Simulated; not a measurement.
# Nb3Ag: from a guess to a relaxed structure

The task: take a trial cell of Nb3Ag to zero force and stress.

Method: DFT PBE, scalar-relativistic, plane waves, PAW.

## 1. The starting structure

Symmetry: Pm-3m, No. 221, cubic system. The conventional cell has a = 4.088 Å, b = 4.088 Å, c = 4.088 Å, α = 90.00°, β = 90.00°, γ = 90.00°. Nb (site symmetry 4/mmm) has 2 Ag at 2.04 Å as nearest neighbours. Around Ag (site symmetry m-3m) lie 6 Nb at 2.04 Å.

As a file:

```
CELL_PARAMETERS angstrom
4.08801 0.00000 0.00000
0.00000 4.08801 0.00000
0.00000 0.00000 4.08801
ATOMIC_POSITIONS crystal
Nb 0.00000 0.50000 0.50000
Nb 0.50000 0.00000 0.50000
Nb 0.50000 0.50000 0.00000
Ag 0.50000 0.50000 0.50000
```

A structure generator made this guess: random cell by space group and Wyckoff sites (Pm-3m, No. 221). The dimensions are guesses.

## 2. A first look at the guess

The input, input.yaml:

```yaml
crystal:
  lattice:
    - [4.08800693, 0.0, 0.0]
    - [0.0, 4.08800693, 0.0]
    - [0.0, 0.0, 4.08800693]
  atoms:
    - { symbol: Nb, position: [0.0, 0.5, 0.5] }
    - { symbol: Nb, position: [0.5, 0.0, 0.5] }
    - { symbol: Nb, position: [0.5, 0.5, 0.0] }
    - { symbol: Ag, position: [0.5, 0.5, 0.5] }
basis:
  ecutwfc: 420
kpoints:
  mp_grid: { grid: [4, 4, 4] }
hamiltonian:
  xc: pbe
scf:
  occupations: { method: gaussian, width: 0.1 }
  lower_state_search: "off"
output:
  forces: true
  stress: true
  eigenvalues: true
```

Run with:

```console
$ dft run input.yaml --threads 1 --pin off --max-ram 2560MiB --backend cpu --events-out ev --progress --plain --runs-dir out
```

The program printed, cut to the lines that bear on the results:

```text
Warning: RAYON_NUM_THREADS=1 ignored (pool sized by the plan → 1); use --threads N
[...]
Pseudopotentials: kind: paw
Pseudopotential: Nb, paw, valence charge 13, recommended cutoff 420 eV (normal), Nb.paw
Pseudopotential: Ag, paw, valence charge 19, recommended cutoff 420 eV (normal), Ag.paw
Functional definition: PBE
[...]
Crystal: 4 atoms, lattice volume = 68.318 Å³
Basis set: ecut = 420 eV, 1357 PW (Γ), exchange–correlation on 60×60×60 points (8 copies of the dense FFT grid, shifted against one another)
Bands: 35, of which v1, the nominal top of the filled ones, is band 29 counted from 1 (28 counted from 0)
Symmetry: 48 space group operations
Space group: Pm-3m (ITA 221), of the structure as read, at distance tolerance 4.1e-5 Å
k-points: 10 of 64
[...]
SCF iter   1: F=—  HF=-21219.735174 eV  |F-HF|=—  |Δ(HF+E_count)|=         —  Δρ=1.57e-2  dr2=1.65e-1  ethr=1.77e-3  ⟨swp⟩=6.3  Hψ=1428  notcnv=0
[...]
SCF iter   7: F=-21219.713572 eV  HF=-21219.713573 eV  |F-HF|=5.16e-8  |Δ(HF+E_count)|=   2.10e-8  Δρ=1.26e-5  dr2=9.72e-8  ethr=1.72e-10  ⟨swp⟩=6.5  Hψ=1649  notcnv=0
[...]
SCF converged after 7 iterations
Free energy (F): -21219.713572 eV
[...]
E sigma→0 (E₀):  -21219.701695 eV
Entropy (-TS):   -0.023755 eV (-5.939 meV/atom)
Fermi energy:    19.009667 eV
[...]
--- Forces (eV/Å), atoms counted from 1 ---
  atom   1  Nb     0.00000000     0.00000000     0.00000000
  atom   2  Nb    -0.00000000    -0.00000000    -0.00000000
  atom   3  Nb     0.00000000    -0.00000000     0.00000000
  atom   4  Ag     0.00000000     0.00000000     0.00000000
[...]
--- Stress (GPa, compression-positive) ---
      158.926876       0.000000       0.000000
        0.000000     158.926876       0.000000
        0.000000       0.000000     158.926876
  P = ⅓ Tr σ = 158.9269 GPa (1589.269 kbar)
--- Band table (eV; the first three rows and the last of 10) ---
[...]
```

It took 1.5 s on 1 thread of Arm Neoverse V2, shared host; peak memory 0.31 GiB.

The probe gives pressure 158.9 GPa, largest force 0.00 eV/Å, gap on this mesh none (metal). A guess like this is first relaxed loosely on the coarse mesh.

## 3. Rough relaxation on the coarse mesh

Changes to input.yaml since step 2:

```diff
@@ -23 +23,6 @@
   eigenvalues: true
+relax:
+  adjacent_minimum: "off"
+  f_tol: 0.04
+  max_steps: 70
+  cell: { stress_tol: 0.4 }
```

Run with:

```console
$ dft run input.yaml --threads 1 --pin off --max-ram 2560MiB --backend cpu --events-out ev --progress --plain --runs-dir out
```

The program printed:

```text
Warning: RAYON_NUM_THREADS=1 ignored (pool sized by the plan → 1); use --threads N
Engine: dft, aarch64-unknown-linux-gnu
[... 4 set-up lines as earlier in the session ...]
  parameter kappa = 0.804
  parameter beta = 0.06672455060314922
  exchange = pbe_x(kappa = kappa, mu = beta*pi^2/3)
  correlation = pbe_c(beta = beta)
Crystal: 4 atoms, lattice volume = 68.318 Å³
Basis set: ecut = 420 eV, 1357 PW (Γ), exchange–correlation on 60×60×60 points (8 copies of the dense FFT grid, shifted against one another)
Bands: 35, of which v1, the nominal top of the filled ones, is band 29 counted from 1 (28 counted from 0)
[... 2 set-up lines as earlier in the session ...]
k-points: 10 of 64
Non-local potential: Nb, projectors of the file, l = 0: 3, l = 1: 2, l = 2: 2, l = 3: 1
Non-local potential: Ag, projectors of the file, l = 0: 3, l = 1: 2, l = 2: 2, l = 3: 1
PAW form: soft (Blöchl's): semilocal exchange-correlation on the pseudo side does not see the compensation charge
PAW one-centre angular grid: Nb, 590 points (default); XC on 64 Gauss nodes
PAW one-centre angular grid: Ag, 590 points (default); XC on 64 Gauss nodes
Initial density: superposition of atomic densities (neutral atoms: chi_scale 0, normalization atom), corrected by the library's trained network
Initial wavefunctions: pseudopotential atomic-orbital guess
Functional: x = pbe(κ = 0.804, μ = 0.2195149727645171), c = pbe(β = 0.06672455060314922)
SCF iter   1: F=—  HF=-21219.735174 eV  |F-HF|=—  |Δ(HF+E_count)|=         —  Δρ=1.57e-2  dr2=1.65e-1  ethr=1.77e-3  ⟨swp⟩=6.3  Hψ=1428  notcnv=0
preconditioner: auto → LDOS  [metal: Δε(μ)=0.059 eV  Ē_g=7.262 eV  σ=0.100 eV  W_gap=0.32  n_scr=18 (ndim 8)  ℏωp=22.9 eV  f_vac=0.017  D(μ)=4.57/eV (n_scr^D=56)  β→1.0]
SCF iter   2: F=—  HF=-21219.716519 eV  |F-HF|=—  |Δ(HF+E_count)|=   1.87e-2  Δρ=5.18e-3  dr2=1.63e-2  ethr=2.84e-4  ⟨swp⟩=2.3  Hψ=600  notcnv=0  defer=5
SCF iter   3: F=—  HF=-21219.714259 eV  |F-HF|=—  |Δ(HF+E_count)|=   2.26e-3  Δρ=2.06e-3  dr2=3.02e-3  ethr=2.81e-5  ⟨swp⟩=2.1  Hψ=598  notcnv=0  defer=5
SCF iter   4: F=—  HF=-21219.713548 eV  |F-HF|=—  |Δ(HF+E_count)|=   7.12e-4  Δρ=8.32e-4  dr2=5.36e-4  ethr=5.21e-6  ⟨swp⟩=2.4  Hψ=548  notcnv=0  defer=5
SCF iter   5: F=—  HF=-21219.713437 eV  |F-HF|=—  |Δ(HF+E_count)|=   1.11e-4  Δρ=2.94e-4  dr2=3.86e-5  ethr=9.25e-7  ⟨swp⟩=2.0  Hψ=532  notcnv=0  defer=5
SCF iter   6: F=—  HF=-21219.713573 eV  |F-HF|=—  |Δ(HF+E_count)|=   1.36e-4  Δρ=5.23e-5  dr2=1.59e-6  ethr=6.65e-8  ⟨swp⟩=2.1  Hψ=624  notcnv=0  defer=5
SCF iter   7: F=-21219.713572 eV  HF=-21219.713573 eV  |F-HF|=5.16e-8  |Δ(HF+E_count)|=   2.10e-8  Δρ=1.26e-5  dr2=9.72e-8  ethr=1.72e-10  ⟨swp⟩=6.5  Hψ=1649  notcnv=0
SCF 1 converged in 7 iterations: F = -21219.713572 eV  dr2 = 9.72e-8
relax step   1: F+E_penalty+E_count = -21219.71357249 eV  Δ(F+E_penalty+E_count) = +0.000e0 eV  max|allowed force component| = 3.813e-29 eV/Å  Δτ_max = 0.0000 Å  P = +158.927 GPa  Ω = 68.318 Å³  (7 SCF iters, dr2 threshold 1.00e-7 eV, accepted)
Crystal: 4 atoms, lattice volume = 78.804 Å³
Basis set: ecut = 420 eV, 1551 PW (Γ), exchange–correlation on 60×60×60 points (8 copies of the dense FFT grid, shifted against one another)
Initial density: handed on by an earlier stage of this run
Initial wavefunctions: those handed on with the density
iter 1 solved again at ethr=4.40e-4 eV; its pass at ethr=3.10e-3 eV (dr2=2.55e-1 eV) is discarded
SCF iter   1: F=—  HF=-21227.666528 eV  |F-HF|=—  |Δ(HF+E_count)|=         —  Δρ=1.58e-2  dr2=2.57e-1  ethr=4.40e-4  ⟨swp⟩=1.0  Hψ=1823  notcnv=0
preconditioner: auto → LDOS  [metal: Δε(μ)=0.066 eV  Ē_g=6.709 eV  σ=0.100 eV  W_gap=0.36  n_scr=26 (ndim 8)  ℏωp=21.3 eV  f_vac=0.028  D(μ)=5.90/eV (n_scr^D=80)  β→1.0]
SCF iter   2: F=—  HF=-21227.610637 eV  |F-HF|=—  |Δ(HF+E_count)|=   5.59e-2  Δρ=7.10e-3  dr2=4.60e-2  ethr=4.40e-4  ⟨swp⟩=2.1  Hψ=546  notcnv=0
SCF iter   3: F=—  HF=-21227.605860 eV  |F-HF|=—  |Δ(HF+E_count)|=   4.78e-3  Δρ=3.15e-3  dr2=7.21e-3  ethr=7.94e-5  ⟨swp⟩=2.0  Hψ=485  notcnv=0
SCF iter   4: F=—  HF=-21227.604265 eV  |F-HF|=—  |Δ(HF+E_count)|=   1.60e-3  Δρ=1.70e-3  dr2=1.84e-3  ethr=1.24e-5  ⟨swp⟩=2.0  Hψ=639  notcnv=0
SCF iter   5: F=—  HF=-21227.603792 eV  |F-HF|=—  |Δ(HF+E_count)|=   4.72e-4  Δρ=2.10e-4  dr2=3.13e-5  ethr=3.18e-6  ⟨swp⟩=2.0  Hψ=598  notcnv=0
SCF iter   6: F=—  HF=-21227.603926 eV  |F-HF|=—  |Δ(HF+E_count)|=   1.34e-4  Δρ=5.53e-5  dr2=3.28e-6  ethr=5.40e-8  ⟨swp⟩=2.1  Hψ=519  notcnv=0
SCF iter   7: F=-21227.603926 eV  HF=-21227.603926 eV  |F-HF|=9.32e-8  |Δ(HF+E_count)|=   1.38e-8  Δρ=1.34e-5  dr2=1.41e-7  ethr=6.90e-10  ⟨swp⟩=7.1  Hψ=1541  notcnv=0
SCF 2 converged in 7 iterations: F = -21227.603926 eV  dr2 = 1.41e-7
relax step   2: F+E_penalty+E_count = -21227.60392621 eV  Δ(F+E_penalty+E_count) = -7.890e0 eV  max|allowed force component| = 1.288e-29 eV/Å  Δτ_max = 0.0000 Å  P = +89.304 GPa  Ω = 78.804 Å³  energy of the carried Pulay correction = -4.708e-3 eV  (7 SCF iters, dr2 threshold 4.00e-7 eV, accepted)
Crystal: 4 atoms, lattice volume = 90.313 Å³
Basis set: ecut = 420 eV, 1791 PW (Γ), exchange–correlation on 60×60×60 points (8 copies of the dense FFT grid, shifted against one another)
iter 1 solved again at ethr=5.49e-4 eV; its pass at ethr=3.10e-3 eV (dr2=3.18e-1 eV) is discarded
SCF iter   1: F=—  HF=-21232.413500 eV  |F-HF|=—  |Δ(HF+E_count)|=         —  Δρ=1.52e-2  dr2=3.22e-1  ethr=5.49e-4  ⟨swp⟩=1.2  Hψ=1747  notcnv=0
preconditioner: auto → LDOS  [metal: Δε(μ)=0.050 eV  Ē_g=5.998 eV  σ=0.100 eV  W_gap=0.28  n_scr=26 (ndim 8)  ℏωp=19.9 eV  f_vac=0.039  D(μ)=8.19/eV (n_scr^D=92)  β→1.0]
SCF iter   2: F=—  HF=-21232.348180 eV  |F-HF|=—  |Δ(HF+E_count)|=   6.53e-2  Δρ=5.92e-3  dr2=4.81e-2  ethr=5.49e-4  ⟨swp⟩=2.0  Hψ=529  notcnv=0
SCF iter   3: F=—  HF=-21232.344590 eV  |F-HF|=—  |Δ(HF+E_count)|=   3.59e-3  Δρ=4.72e-3  dr2=1.93e-2  ethr=8.29e-5  ⟨swp⟩=2.7  Hψ=643  notcnv=0
SCF iter   4: F=—  HF=-21232.340705 eV  |F-HF|=—  |Δ(HF+E_count)|=   3.89e-3  Δρ=1.33e-3  dr2=1.17e-3  ethr=3.33e-5  ⟨swp⟩=2.0  Hψ=547  notcnv=0
SCF iter   5: F=—  HF=-21232.340377 eV  |F-HF|=—  |Δ(HF+E_count)|=   3.28e-4  Δρ=2.82e-4  dr2=5.08e-5  ethr=2.03e-6  ⟨swp⟩=2.0  Hψ=642  notcnv=0
SCF iter   6: F=—  HF=-21232.340512 eV  |F-HF|=—  |Δ(HF+E_count)|=   1.35e-4  Δρ=5.22e-5  dr2=1.65e-6  ethr=8.76e-8  ⟨swp⟩=2.1  Hψ=498  notcnv=0
SCF iter   7: F=-21232.340513 eV  HF=-21232.340513 eV  |F-HF|=3.97e-9  |Δ(HF+E_count)|=   1.25e-6  Δρ=7.36e-6  dr2=4.37e-8  ethr=6.90e-10  ⟨swp⟩=6.6  Hψ=1390  notcnv=0
SCF 3 converged in 7 iterations: F = -21232.340513 eV  dr2 = 4.37e-8
relax step   3: F+E_penalty+E_count = -21232.34051293 eV  Δ(F+E_penalty+E_count) = -4.737e0 eV  max|allowed force component| = 1.394e-29 eV/Å  Δτ_max = 0.0000 Å  P = +46.497 GPa  Ω = 90.313 Å³  energy of the carried Pulay correction = -9.165e-3 eV  (7 SCF iters, dr2 threshold 4.00e-7 eV, accepted)
[... 12 lines left out ...]
relax step   4: F+E_penalty+E_count = -21234.82732609 eV  Δ(F+E_penalty+E_count) = -2.487e0 eV  max|allowed force component| = 2.472e-29 eV/Å  Δτ_max = 0.0000 Å  P = +19.333 GPa  Ω = 102.890 Å³  energy of the carried Pulay correction = -1.336e-2 eV  (7 SCF iters, dr2 threshold 4.00e-7 eV, accepted)
[... 13 lines left out ...]
relax step   5: F+E_penalty+E_count = -21235.64106532 eV  Δ(F+E_penalty+E_count) = -8.137e-1 eV  max|allowed force component| = 3.418e-29 eV/Å  Δτ_max = 0.0000 Å  P = +0.650 GPa  Ω = 116.950 Å³  energy of the carried Pulay correction = -1.741e-2 eV  (7 SCF iters, dr2 threshold 4.00e-7 eV, accepted)
[... 10 lines left out ...]
relax step   6: F+E_penalty+E_count = -21235.64211113 eV  Δ(F+E_penalty+E_count) = -1.046e-3 eV  max|allowed force component| = 2.524e-29 eV/Å  Δτ_max = 0.0000 Å  P = -0.044 GPa  Ω = 117.597 Å³  energy of the carried Pulay correction = -1.758e-2 eV  (5 SCF iters, dr2 threshold 4.00e-7 eV, accepted)
[... 13 lines left out ...]
relax step   7: F+E_penalty+E_count = -21235.99499632 eV  Δ(F+E_penalty+E_count) = -3.529e-1 eV  max|allowed force component| = 2.728e-29 eV/Å  Δτ_max = 0.0000 Å  P = +4.528 GPa  Ω = 117.597 Å³  stress off target by 4.53e0 GPa  SCF on the basis re-selected at this cell (its energy is not comparable with the rows above)  (8 SCF iters)
[... 13 lines left out ...]
relax step   8: F+E_penalty+E_count = -21236.07411928 eV  Δ(F+E_penalty+E_count) = -7.912e-2 eV  max|allowed force component| = 1.689e-29 eV/Å  Δτ_max = 0.0000 Å  P = +1.417 GPa  Ω = 121.981 Å³  energy of the carried Pulay correction = -7.998e-4 eV  (7 SCF iters, dr2 threshold 4.00e-7 eV, accepted)
[... 12 lines left out ...]
relax step   9: F+E_penalty+E_count = -21236.08374027 eV  Δ(F+E_penalty+E_count) = -9.621e-3 eV  max|allowed force component| = 1.742e-29 eV/Å  Δτ_max = 0.0000 Å  P = +0.029 GPa  Ω = 124.252 Å³  energy of the carried Pulay correction = -1.260e-3 eV  (7 SCF iters, dr2 threshold 4.00e-7 eV, accepted)
iter 1 solved again at ethr=2.96e-7 eV; its pass at ethr=3.10e-3 eV (dr2=1.72e-4 eV) is discarded
SCF iter   1: F=—  HF=-21236.084668 eV  |F-HF|=—  |Δ(HF+E_count)|=         —  Δρ=1.05e-4  dr2=1.80e-6  ethr=2.96e-7  ⟨swp⟩=3.2  Hψ=2188  notcnv=0
preconditioner: auto → LDOS  [metal: Δε(μ)=0.041 eV  Ē_g=4.356 eV  σ=0.100 eV  W_gap=0.22  n_scr=26 (ndim 8)  ℏωp=17.0 eV  f_vac=0.071  D(μ)=12.84/eV (n_scr^D=170)  β→1.0]
SCF iter   2: F=—  HF=-21236.084764 eV  |F-HF|=—  |Δ(HF+E_count)|=   9.54e-5  Δρ=2.01e-5  dr2=2.68e-7  ethr=3.11e-9  ⟨swp⟩=2.0  Hψ=642  notcnv=0
SCF iter   3: F=—  HF=-21236.084763 eV  |F-HF|=—  |Δ(HF+E_count)|=   1.14e-7  Δρ=8.22e-6  dr2=5.87e-8  ethr=4.63e-10  ⟨swp⟩=2.0  Hψ=644  notcnv=0
SCF iter   4: F=—  HF=-21236.084763 eV  |F-HF|=—  |Δ(HF+E_count)|=   7.77e-9  Δρ=2.29e-6  dr2=5.92e-9  ethr=1.01e-10  ⟨swp⟩=2.5  Hψ=601  notcnv=0
SCF iter   5: F=-21236.084763 eV  HF=-21236.084763 eV  |F-HF|=7.86e-10  |Δ(HF+E_count)|=  1.38e-10  Δρ=8.69e-7  dr2=9.76e-10  ethr=4.41e-12  ⟨swp⟩=4.2  Hψ=1120  notcnv=0
SCF 10 converged in 5 iterations: F = -21236.084763 eV  dr2 = 9.76e-10
relax step  10: F+E_penalty+E_count = -21236.08476348 eV  Δ(F+E_penalty+E_count) = -1.023e-3 eV  max|allowed force component| = 8.940e-30 eV/Å  Δτ_max = 0.0000 Å  P = +0.016 GPa  Ω = 124.252 Å³  stress off target by 1.62e-2 GPa  SCF on the basis re-selected at this cell (its energy is not comparable with the rows above)  (5 SCF iters)
basis re-selected at this cell: Δ(F+E_penalty+E_count) = -1.023e-3 eV, ΔP = -0.013 GPa vs the last step (what re-selecting the basis moved, of the pressure what is left beyond the Pulay correction that the steps carried, after the strain that the cell walked since its last selection, with what the two solves' SCF thresholds leave and, on support functions, any second-order correction that the steps lacked; it is no measure of the basis error at this ecutwfc). This SCF's stress stands 1.62e-2 GPa from its target on what of the cell is left free (relax.cell.stress_tol is 4.00e-1 GPa) and its largest allowed force component is 8.94e-30 eV/Å (relax.f_tol is 4.00e-2 eV/Å): within both
SCF converged after 5 iterations
Free energy (F): -21236.084763 eV
Harris-Foulkes:  -21236.084763 eV  (|F-HF|=7.86e-10)
Internal energy: -21236.020540 eV  (E = F + TS)
E sigma→0 (E₀):  -21236.052652 eV
Entropy (-TS):   -0.064223 eV (-16.056 meV/atom)
Fermi energy:    8.879143 eV
--- Per-component energies (eV) ---
  E_band       = -1014.149192
  E_kinetic    = 1694.417678
  E_local      = -8317.980579  (includes V_loc(G=0)·N_el)
  E_nonlocal   = 439.059153
  E_hartree    = 3379.262643
  E_xc         = -701.373477
  E_vxc        = -860.244670  (∫ρ·V_xc dr)
  E_paw        = -13118.601452  (= ΣΔE_a)
  E_vpaw       = -727.929158  (= ΣTr[D̂ρ^β])
  E_aug_tail   = 0.000325  (compensation charges beyond the density's cutoff)
  E_ewald      = -4610.804831
  E_smearing   = -0.064223  (= −TS)
  E_closure    = 0.000000  (closes the sum)
  Σ components = -21236.084763   (vs F -21236.084763, Δ=0.00e0)
--- Forces (eV/Å), atoms counted from 1 ---
  atom   1  Nb    -0.00000000     0.00000000    -0.00000000
  atom   2  Nb     0.00000000     0.00000000     0.00000000
  atom   3  Nb     0.00000000    -0.00000000     0.00000000
  atom   4  Ag     0.00000000    -0.00000000    -0.00000000
  max |Σ_I F_I| component: 8.41e-30 eV/Å
--- Stress (GPa, compression-positive) ---
        0.016219      -0.000000      -0.000000
       -0.000000       0.016219      -0.000000
       -0.000000      -0.000000       0.016219
  P = ⅓ Tr σ = 0.0162 GPa (0.162 kbar)
--- Band table (eV; the first three rows and the last of 10) ---
  k-point 0: bands = ["-85.4347", "-48.8900", "-48.8900", "-48.8900", "-46.6308", "-46.6100", "-46.6100", "-22.7690", "-22.7690", "-22.7690", "-22.5991", "-22.5991", "-22.5991", "-22.5845", "-22.5845", "-22.5845", "1.2673", "1.2673", "1.7324", "1.7324", "1.7324", "2.7263", "6.5413", "7.7472", "7.7472", "8.6555", "8.6555", "8.6555", "9.8865", "9.8865", "9.8865", "10.3192", "10.3192", "10.3192", "10.9987"]
  k-point 1: bands = ["-85.4347", "-48.8975", "-48.8900", "-48.8900", "-46.6262", "-46.6100", "-46.6039", "-22.7778", "-22.7612", "-22.7612", "-22.6039", "-22.6036", "-22.6036", "-22.5997", "-22.5888", "-22.5888", "1.2714", "1.5165", "1.7392", "1.8572", "1.8572", "3.2009", "6.8175", "7.6174", "8.0911", "8.4022", "8.4022", "8.7482", "9.0535", "9.1799", "9.1799", "9.7054", "10.0847", "10.0847", "10.4742"]
  k-point 2: bands = ["-85.4347", "-48.9049", "-48.8900", "-48.8900", "-46.6238", "-46.6100", "-46.5957", "-22.7883", "-22.7524", "-22.7524", "-22.6214", "-22.6112", "-22.6112", "-22.6003", "-22.5909", "-22.5909", "1.2755", "1.7005", "1.7460", "1.9925", "1.9925", "4.1493", "6.6304", "7.4202", "7.9982", "7.9982", "8.2930", "8.6553", "8.8886", "8.9113", "8.9113", "9.4132", "9.4797", "9.8917", "10.0231"]
  k-point 9: bands = ["-85.4347", "-48.9049", "-48.9049", "-48.9049", "-46.5956", "-46.5956", "-46.5956", "-22.9073", "-22.7277", "-22.7277", "-22.6749", "-22.6749", "-22.6749", "-22.5491", "-22.5491", "-22.5491", "2.2550", "2.2550", "2.2550", "2.3708", "2.3708", "5.9266", "5.9266", "5.9266", "6.6828", "7.5862", "8.5678", "8.5678", "8.5678", "9.0845", "9.0845", "9.0845", "10.2113", "10.2113", "10.5861"]
--- Relaxed structure (8 steps of the walk, 8 accepted, 2 SCFs on fresh bases) ---
  F+E_penalty+E_count = -21236.08476348 eV   max|allowed force component| = 8.940e-30 eV/Å   (the final SCF, on the basis selected at the relaxed cell)
  cell:  # Å, volume = 124.2515 Å³
    - [4.99000022235282, 3.36837122565226e-33, -1.8296334471678737e-33]
    - [1.3140459516392079e-33, 4.99000022235282, 2.5679065925163143e-34]
    - [-3.20988324064539e-35, 2.5679065925163143e-34, 4.99000022235282]
  atoms:
    - { symbol: Nb, position: [2.913810150610608e-37, 0.5, 0.5] }
    - { symbol: Nb, position: [0.5, -6.182261669709339e-38, 0.5] }
    - { symbol: Nb, position: [0.5, 0.5, 7.667921448157032e-39] }
    - { symbol: Ag, position: [0.5, 0.5, 0.5] }
```

It took 18 s on 1 thread of Arm Neoverse V2, shared host; peak memory 0.38 GiB.

Relaxation path:

```
step  energy from step 1 (eV/cell)  largest force component (eV/Å)  pressure (GPa)  volume (Å³)
   1                        0.0000                          0.0000          158.93        68.32
   2                       -7.8904                          0.0000           89.30        78.80
   3                      -12.6269                          0.0000           46.50        90.31
   4                      -15.1138                          0.0000           19.33       102.89
   5                      -15.9275                          0.0000            0.65       116.95
   6                      -15.9285                          0.0000           -0.04       117.60
   7                      -16.2814                          0.0000            4.53       117.60
   8                      -16.3605                          0.0000            1.42       121.98
   9                      -16.3702                          0.0000            0.03       124.25
  10                      -16.3712                          0.0000            0.02       124.25
```

Step 1 is the start. Steps 7, 10 each repeat the geometry before them on a plane-wave basis chosen anew, so the energy can jump there without any move.

|  | before | after | change |
| --- | --- | --- | --- |
| a (Å) | 4.088 | 4.990 | +22.1 % |
| b (Å) | 4.088 | 4.990 | +22.1 % |
| c (Å) | 4.088 | 4.990 | +22.1 % |
| volume (Å³/atom) | 17.08 | 31.06 | +81.9 % |
| shortest distance (Å) | 2.044 | 2.495 | +22.1 % |
| space group (0.01 Å) | Pm-3m | Pm-3m | same |

The run keeps the 48 symmetry operations of the start, so it could not have lowered the symmetry.

(Continued in part 2 of 2.)
